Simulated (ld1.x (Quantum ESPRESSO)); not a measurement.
# Zn: generating and testing an ultrasoft potential, part 2 of 2

Aim: build the potential from the settings below, then test how well it stands in for the atom: other configurations, scattering, ghost states and the plane-wave cutoff that it needs.

ld1.x (Quantum ESPRESSO) 7.5; PBE, scalar-relativistic. Step numbers count through all parts.

## (3) Testing the new file in other configurations

Input file Zn.test.in:

```
 &input
   title='Zn', zed=30., rel=1, dft='PBE', iswitch=2,
   config='[Ar] 3d10 4s2 4p0'
 /
 &test
   file_pseudo='Zn.UPF', nconf=8,
   configts(1)='3s2 3p6 3d10 4s2 4p0',
   configts(2)='3s2 3p6 3d10 4s1 4p0',
   configts(3)='3s2 3p6 3d10 4s0 4p0',
   configts(4)='3s2 3p6 3d9 4s0 4p0',
   configts(5)='3s2 3p5 3d10 4s2 4p0',
   configts(6)='3s2 3p6 3d9 4s2 4p1',
   configts(7)='3s1 3p6 3d10 4s2 4p0',
   configts(8)='3s2 3p6 3d10 4s0 4p2'
 /
```

The run is started by

```
ld1.x < Zn.test.in > Zn.test.out
```

Zn.test.out, the pseudopotential blocks, each with the warnings that came before it:

```text
     ---------------------- Testing the pseudopotential ----------------------

     Zn
     scalar relativistic calculation

     atomic number is 30.00   valence charge is 20.00
     dft =PBE   lsd =0 sic =0 latt =0  beta=0.20 tr2=1.0E-14
     mesh =1201 r(mesh) =  99.36527 xmin = -7.00 dx = 0.01250

     n l     nl             e AE (Ry)        e PS (Ry)    De AE-PS (Ry)
     1 0     3S   1( 2.00)       -9.49837       -9.49833       -0.00004
     2 1     3P   1( 6.00)       -6.12995       -6.12991       -0.00004
     3 2     3D   1(10.00)       -0.74529       -0.74526       -0.00003
     2 0     4S   1( 2.00)       -0.43941       -0.43940       -0.00001
     3 1     4P   1( 0.00)       -0.08200       -0.08200       -0.00001

     eps = 8.6E-15  iter =  9

     Etot =   -3592.040867 Ry,   -1796.020433 Ha,  -48872.205716 eV
     Etotps =  -452.286485 Ry,    -226.143243 Ha,   -6153.671123 eV

     Ekin =      81.346368 Ry,      40.673184 Ha,    1106.773725 eV
     Encl =    -945.651079 Ry,    -472.825540 Ha,  -12866.238386 eV
     Ehrt =     400.820969 Ry,     200.410485 Ha,    5453.447104 eV
     Ecxc =     -41.484989 Ry,     -20.742495 Ha,    -564.432033 eV
     Epseu=      52.682246 Ry,      26.341123 Ha,     716.778467 eV

     ---------------------- End of pseudopotential test ----------------------

     ---------------------- Testing the pseudopotential ----------------------

     Zn
     scalar relativistic calculation

     atomic number is 30.00   valence charge is 20.00
     dft =PBE   lsd =0 sic =0 latt =0  beta=0.20 tr2=1.0E-14
     mesh =1201 r(mesh) =  99.36527 xmin = -7.00 dx = 0.01250

     n l     nl             e AE (Ry)        e PS (Ry)    De AE-PS (Ry)
     1 0     3S   1( 2.00)      -10.20896      -10.20869       -0.00026
     2 1     3P   1( 6.00)       -6.84159       -6.84120       -0.00039
     3 2     3D   1(10.00)       -1.45234       -1.45213       -0.00020
     2 0     4S   1( 1.00)       -1.02881       -1.02876       -0.00005
     3 1     4P   1( 0.00)       -0.57164       -0.57156       -0.00008

     eps = 3.3E-15  iter = 17

     Etot =   -3591.314101 Ry,   -1795.657050 Ha,  -48862.317563 eV
     Etotps =  -451.559671 Ry,    -225.779835 Ha,   -6143.782307 eV
     dEtot_ae =       0.726766 Ry
     dEtot_ps =       0.726815 Ry,   Delta E=      -0.000049 Ry

     Ekin =      79.152982 Ry,      39.576491 Ha,    1076.931180 eV
     Encl =    -931.530909 Ry,    -465.765454 Ha,  -12674.123681 eV
     Ehrt =     387.062013 Ry,     193.531007 Ha,    5266.246973 eV
     Ecxc =     -41.086220 Ry,     -20.543110 Ha,    -559.006500 eV
     Epseu=      54.842463 Ry,      27.421231 Ha,     746.169721 eV

     ---------------------- End of pseudopotential test ----------------------

     ---------------------- Testing the pseudopotential ----------------------

     Zn
     scalar relativistic calculation

     atomic number is 30.00   valence charge is 20.00
     dft =PBE   lsd =0 sic =0 latt =0  beta=0.20 tr2=1.0E-14
     mesh =1201 r(mesh) =  99.36527 xmin = -7.00 dx = 0.01250

     n l     nl             e AE (Ry)        e PS (Ry)    De AE-PS (Ry)
     1 0     3S   1( 2.00)      -11.03312      -11.03264       -0.00048
     2 1     3P   1( 6.00)       -7.66650       -7.66572       -0.00078
     3 2     3D   1(10.00)       -2.26787       -2.26756       -0.00031
     2 0     4S   1( 0.00)       -1.69262       -1.69252       -0.00009
     3 1     4P   1( 0.00)       -1.15083       -1.15058       -0.00024

     eps = 4.1E-15  iter = 19

     Etot =   -3589.958585 Ry,   -1794.979293 Ha,  -48843.874834 eV
     Etotps =  -450.204097 Ry,    -225.102048 Ha,   -6125.338785 eV
     dEtot_ae =       2.082281 Ry
     dEtot_ps =       2.082388 Ry,   Delta E=      -0.000107 Ry

     Ekin =      75.407200 Ry,      37.703600 Ha,    1025.967224 eV
     Encl =    -915.148116 Ry,    -457.574058 Ha,  -12451.224428 eV
     Ehrt =     371.863067 Ry,     185.931534 Ha,    5059.454778 eV
     Ecxc =     -40.666691 Ry,     -20.333346 Ha,    -553.298521 eV
     Epseu=      58.340443 Ry,      29.170221 Ha,     793.762163 eV

     ---------------------- End of pseudopotential test ----------------------

     Warning: n=3, l=2 expected 0 nodes, found 1
     ---------------------- Testing the pseudopotential ----------------------

     Zn
     scalar relativistic calculation

     atomic number is 30.00   valence charge is 20.00
     dft =PBE   lsd =0 sic =0 latt =0  beta=0.20 tr2=1.0E-14
     mesh =1201 r(mesh) =  99.36527 xmin = -7.00 dx = 0.01250

     n l     nl             e AE (Ry)        e PS (Ry)    De AE-PS (Ry)
     1 0     3S   1( 2.00)      -12.57409      -12.57619        0.00210
     2 1     3P   1( 6.00)       -9.19206       -9.19417        0.00210
     3 2     3D   1( 9.00)       -3.72772       -3.72998        0.00226
     2 0     4S   1( 0.00)       -2.61361       -2.61431        0.00070
     3 1     4P   1( 0.00)       -1.95828       -1.95992        0.00164

     eps = 3.1E-15  iter = 17

     Etot =   -3586.979404 Ry,   -1793.489702 Ha,  -48803.341013 eV
     Etotps =  -447.224046 Ry,    -223.612023 Ha,   -6084.793125 eV
     dEtot_ae =       5.061462 Ry
     dEtot_ps =       5.062440 Ry,   Delta E=      -0.000977 Ry

     Ekin =      74.254901 Ry,      37.127450 Ha,    1010.289391 eV
     Encl =    -883.478147 Ry,    -441.739074 Ha,  -12020.332551 eV
     Ehrt =     345.288033 Ry,     172.644017 Ha,    4697.883021 eV
     Ecxc =     -39.254321 Ry,     -19.627161 Ha,    -534.082252 eV
     Epseu=      55.965489 Ry,      27.982744 Ha,     761.449266 eV

     ---------------------- End of pseudopotential test ----------------------

     ---------------------- Testing the pseudopotential ----------------------

     Zn
     scalar relativistic calculation

     atomic number is 30.00   valence charge is 20.00
     dft =PBE   lsd =0 sic =0 latt =0  beta=0.20 tr2=1.0E-14
     mesh =1201 r(mesh) =  99.36527 xmin = -7.00 dx = 0.01250

     n l     nl             e AE (Ry)        e PS (Ry)    De AE-PS (Ry)
     1 0     3S   1( 2.00)      -10.83255      -10.82658       -0.00597  !
     2 1     3P   1( 5.00)       -7.45107       -7.44398       -0.00709  !
     3 2     3D   1(10.00)       -1.99155       -1.99219        0.00064
     2 0     4S   1( 2.00)       -1.17481       -1.17456       -0.00026
     3 1     4P   1( 0.00)       -0.66241       -0.66279        0.00038

     eps = 7.4E-15  iter = 15

     Etot =   -3585.276624 Ry,   -1792.638312 Ha,  -48780.173503 eV
     Etotps =  -445.523125 Ry,    -222.761563 Ha,   -6061.650922 eV
     dEtot_ae =       6.764243 Ry
     dEtot_ps =       6.763360 Ry,   Delta E=       0.000883 Ry

     Ekin =      83.221621 Ry,      41.610811 Ha,    1132.287843 eV
     Encl =    -918.418880 Ry,    -459.209440 Ha,  -12495.725444 eV
     Ehrt =     376.594650 Ry,     188.297325 Ha,    5123.831243 eV
     Ecxc =     -40.090908 Ry,     -20.045454 Ha,    -545.464591 eV
     Epseu=      53.170391 Ry,      26.585196 Ha,     723.420028 eV

     ---------------------- End of pseudopotential test ----------------------

     ---------------------- Testing the pseudopotential ----------------------

     Zn
     scalar relativistic calculation

     atomic number is 30.00   valence charge is 20.00
     dft =PBE   lsd =0 sic =0 latt =0  beta=0.20 tr2=1.0E-14
     mesh =1201 r(mesh) =  99.36527 xmin = -7.00 dx = 0.01250

     n l     nl             e AE (Ry)        e PS (Ry)    De AE-PS (Ry)
     1 0     3S   1( 2.00)      -10.15994      -10.15938       -0.00055
     2 1     3P   1( 6.00)       -6.77861       -6.77874        0.00013
     3 2     3D   1( 9.00)       -1.33743       -1.33699       -0.00044
     2 0     4S   1( 2.00)       -0.63629       -0.63600       -0.00029
     3 1     4P   1( 1.00)       -0.19071       -0.19079        0.00008

     eps = 1.1E-15  iter = 19

     Etot =   -3591.140966 Ry,   -1795.570483 Ha,  -48859.961944 eV
     Etotps =  -451.386634 Ry,    -225.693317 Ha,   -6141.428019 eV
     dEtot_ae =       0.899901 Ry
     dEtot_ps =       0.899852 Ry,   Delta E=       0.000049 Ry

     Ekin =      85.896871 Ry,      42.948436 Ha,    1168.686474 eV
     Encl =    -931.769644 Ry,    -465.884822 Ha,  -12677.371839 eV
     Ehrt =     389.272150 Ry,     194.636075 Ha,    5296.317408 eV
     Ecxc =     -40.638251 Ry,     -20.319126 Ha,    -552.911579 eV
     Epseu=      45.852241 Ry,      22.926120 Ha,     623.851518 eV

     ---------------------- End of pseudopotential test ----------------------

     ---------------------- Testing the pseudopotential ----------------------

     Zn
     scalar relativistic calculation

     atomic number is 30.00   valence charge is 20.00
     dft =PBE   lsd =0 sic =0 latt =0  beta=0.20 tr2=1.0E-14
     mesh =1201 r(mesh) =  99.36527 xmin = -7.00 dx = 0.01250

     n l     nl             e AE (Ry)        e PS (Ry)    De AE-PS (Ry)
     1 0     3S   1( 1.00)      -10.84800      -10.84289       -0.00511  !
     2 1     3P   1( 6.00)       -7.46566       -7.45966       -0.00600  !
     3 2     3D   1(10.00)       -2.00586       -2.00562       -0.00025
     2 0     4S   1( 2.00)       -1.17466       -1.17461       -0.00006
     3 1     4P   1( 0.00)       -0.66209       -0.66266        0.00057

     eps = 3.3E-15  iter = 16

     Etot =   -3581.894532 Ry,   -1790.947266 Ha,  -48734.157799 eV
     Etotps =  -442.140206 Ry,    -221.070103 Ha,   -6015.623960 eV
     dEtot_ae =      10.146335 Ry
     dEtot_ps =      10.146279 Ry,   Delta E=       0.000055 Ry

     Ekin =      83.061336 Ry,      41.530668 Ha,    1130.107044 eV
     Encl =    -918.078671 Ry,    -459.039336 Ha,  -12491.096666 eV
     Ehrt =     376.336700 Ry,     188.168350 Ha,    5120.321654 eV
     Ecxc =     -40.034903 Ry,     -20.017452 Ha,    -544.702607 eV
     Epseu=      56.575333 Ry,      28.287666 Ha,     769.746615 eV

     ---------------------- End of pseudopotential test ----------------------

     ---------------------- Testing the pseudopotential ----------------------

     Zn
     scalar relativistic calculation

     atomic number is 30.00   valence charge is 20.00
     dft =PBE   lsd =0 sic =0 latt =0  beta=0.20 tr2=1.0E-14
     mesh =1201 r(mesh) =  99.36527 xmin = -7.00 dx = 0.01250

     n l     nl             e AE (Ry)        e PS (Ry)    De AE-PS (Ry)
     1 0     3S   1( 2.00)       -9.80112       -9.80053       -0.00059
     2 1     3P   1( 6.00)       -6.43349       -6.43287       -0.00062
     3 2     3D   1(10.00)       -1.04121       -1.04082       -0.00038
     2 0     4S   1( 0.00)       -0.62419       -0.62425        0.00006
     3 1     4P   1( 2.00)       -0.21038       -0.21037       -0.00001

     eps = 8.8E-15  iter = 17

     Etot =   -3591.264871 Ry,   -1795.632436 Ha,  -48861.647761 eV
     Etotps =  -451.510356 Ry,    -225.755178 Ha,   -6143.111343 eV
     dEtot_ae =       0.775995 Ry
     dEtot_ps =       0.776130 Ry,   Delta E=      -0.000134 Ry

     Ekin =      81.530261 Ry,      40.765131 Ha,    1109.275712 eV
     Encl =    -939.731971 Ry,    -469.865986 Ha,  -12785.704820 eV
     Ehrt =     395.052980 Ry,     197.526490 Ha,    5374.969617 eV
     Ecxc =     -41.264525 Ry,     -20.632262 Ha,    -561.432464 eV
     Epseu=      52.902899 Ry,      26.451450 Ha,     719.780611 eV

     ---------------------- End of pseudopotential test ----------------------
```

The tests as a table, with energies relative to 3s2 3p6 3d10 4s2 4p0. A star marks tests that logged a warning.

| valence configuration | charge | ΔE all-electron (eV) | error AE − PS (meV) |
| --- | --- | --- | --- |
| 3s2 3p6 3d10 4s1 4p0 | +1 | 9.888 | -0.7 |
| 3s2 3p6 3d10 4s0 4p0 | +2 | 28.331 | -1.5 |
| 3s2 3p6 3d9 4s0 4p0 * | +3 | 68.865 | -13 |
| 3s2 3p5 3d10 4s2 4p0 | +1 | 92.032 | +12 |
| 3s2 3p6 3d9 4s2 4p1 | 0 | 12.244 | +0.7 |
| 3s1 3p6 3d10 4s2 4p0 | +1 | 138.048 | +0.7 |
| 3s2 3p6 3d10 4s0 4p2 | 0 | 10.558 | -1.8 |

## (4) Does it scatter like the atom?

Taken from the files of the generation run. The phase is arctan(r·u′/u) with u = r·R, unwrapped, with energies in Ry. A pole is an energy at which the radial function vanishes at the test radius. The pseudo phase is shifted by a multiple of π to meet the all-electron one at the reference energy. Levels narrower than the energy grid can be missing from the poles. Left out: s, where the overlap operator is not positive , so their phases aren't trusted. The last column is the largest difference on the grid between −1 and +1 Ry.

```tsv
channel	radius (bohr)	reference (Ry)	poles AE	poles PS	window around the reference with phases within 0.05 rad (Ry)	largest difference near zero (rad)
p	1.56	-0.08	-5.83	-5.83	below 2.8	0.002
d	1.56	-0.75	-0.03	-0.03	the whole range	0.000
```

Phases (rad) along the scan:

| E (Ry) | p AE | p PS | d AE | d PS |
| --- | --- | --- | --- | --- |
| -11.00 | 1.355 | 1.354 | 1.381 | 1.381 |
| -10.52 | 1.347 | 1.346 | 1.376 | 1.377 |
| -10.04 | 1.339 | 1.338 | 1.372 | 1.372 |
| -9.56 | 1.329 | 1.327 | 1.367 | 1.367 |
| -9.08 | 1.316 | 1.315 | 1.362 | 1.362 |
| -8.60 | 1.300 | 1.299 | 1.356 | 1.356 |
| -8.12 | 1.278 | 1.276 | 1.350 | 1.350 |
| -7.64 | 1.242 | 1.240 | 1.343 | 1.343 |
| -7.16 | 1.171 | 1.169 | 1.335 | 1.335 |
| -6.68 | 0.920 | 0.916 | 1.327 | 1.327 |
| -6.20 | -1.131 | -1.131 | 1.317 | 1.317 |
| -5.72 | -1.613 | -1.613 | 1.306 | 1.307 |
| -5.24 | -1.710 | -1.711 | 1.294 | 1.294 |
| -4.76 | -1.756 | -1.757 | 1.279 | 1.279 |
| -4.28 | -1.788 | -1.789 | 1.260 | 1.261 |
| -3.80 | -1.814 | -1.815 | 1.238 | 1.238 |
| -3.32 | -1.837 | -1.838 | 1.207 | 1.208 |
| -2.84 | -1.861 | -1.862 | 1.165 | 1.165 |
| -2.36 | -1.886 | -1.887 | 1.097 | 1.097 |
| -1.88 | -1.914 | -1.914 | 0.969 | 0.969 |
| -1.40 | -1.945 | -1.946 | 0.624 | 0.623 |
| -0.92 | -1.983 | -1.983 | -0.573 | -0.573 |
| -0.44 | -2.028 | -2.028 | -1.366 | -1.366 |
| 0.04 | -2.085 | -2.085 | -1.592 | -1.592 |
| 0.52 | -2.159 | -2.160 | -1.698 | -1.698 |
| 1.00 | -2.259 | -2.260 | -1.768 | -1.768 |
| 1.48 | -2.397 | -2.402 | -1.824 | -1.824 |
| 1.96 | -2.595 | -2.609 | -1.877 | -1.877 |
| 2.44 | -2.872 | -2.904 | -1.933 | -1.932 |
| 2.92 | -3.222 | -3.278 | -1.997 | -1.996 |
| 3.40 | -3.579 | -3.651 | -2.077 | -2.074 |
| 3.88 | -3.868 | -3.943 | -2.182 | -2.176 |
| 4.36 | -4.076 | -4.146 | -2.329 | -2.318 |
| 4.84 | -4.222 | -4.287 | -2.545 | -2.522 |

## (5) Plane-wave convergence, by spherical Bessel functions

This step uses the generator's waves and projectors in a separate script. Basis: spherical Bessel functions vanishing at 20 bohr, q² up to the cutoff; potential fixed at the reference.

No cutoffs are read. The overlap operator is not positive in s (lowest eigenvalue -0.378), so the test is not defined there. The ghost test is not conclusive.

## (6) Results

What follows sums up all 2 parts.

```
                                                quantity                                                          value
                                                 cutoffs                                                 not determined
                                            bound ghosts                                                 not determined
                            largest test error (AE − PS)  -13 meV, for 3s2 3p6 3d9 4s0 4p0 (this test logged a warning)
largest phase difference near zero energy, channels read                                                      0.002 rad
         lowest eigenvalue of the overlap (Bessel basis)                                                     -0.378 (s)
               density cutoff estimated by the generator                                                         660 Ry
```

What this shows: The overlap operator is not positive definite in s, so a plane-wave run would break down once the basis is large enough. The worst unpolarised test, 3s2 3p6 3d9 4s0 4p0, is off by 13 meV on 68.9 eV; by total energies transferability rates as good. No cutoffs are read. Ghosts could not be judged. Near zero energy the phases of the channels with partial waves that could be evaluated agree within 0.002 rad. These are tests on the free atom; a crystal test is still owed.

Cost: the run behind this needed 2 s on one thread of Arm Neoverse V1. The machine was shared with other jobs.
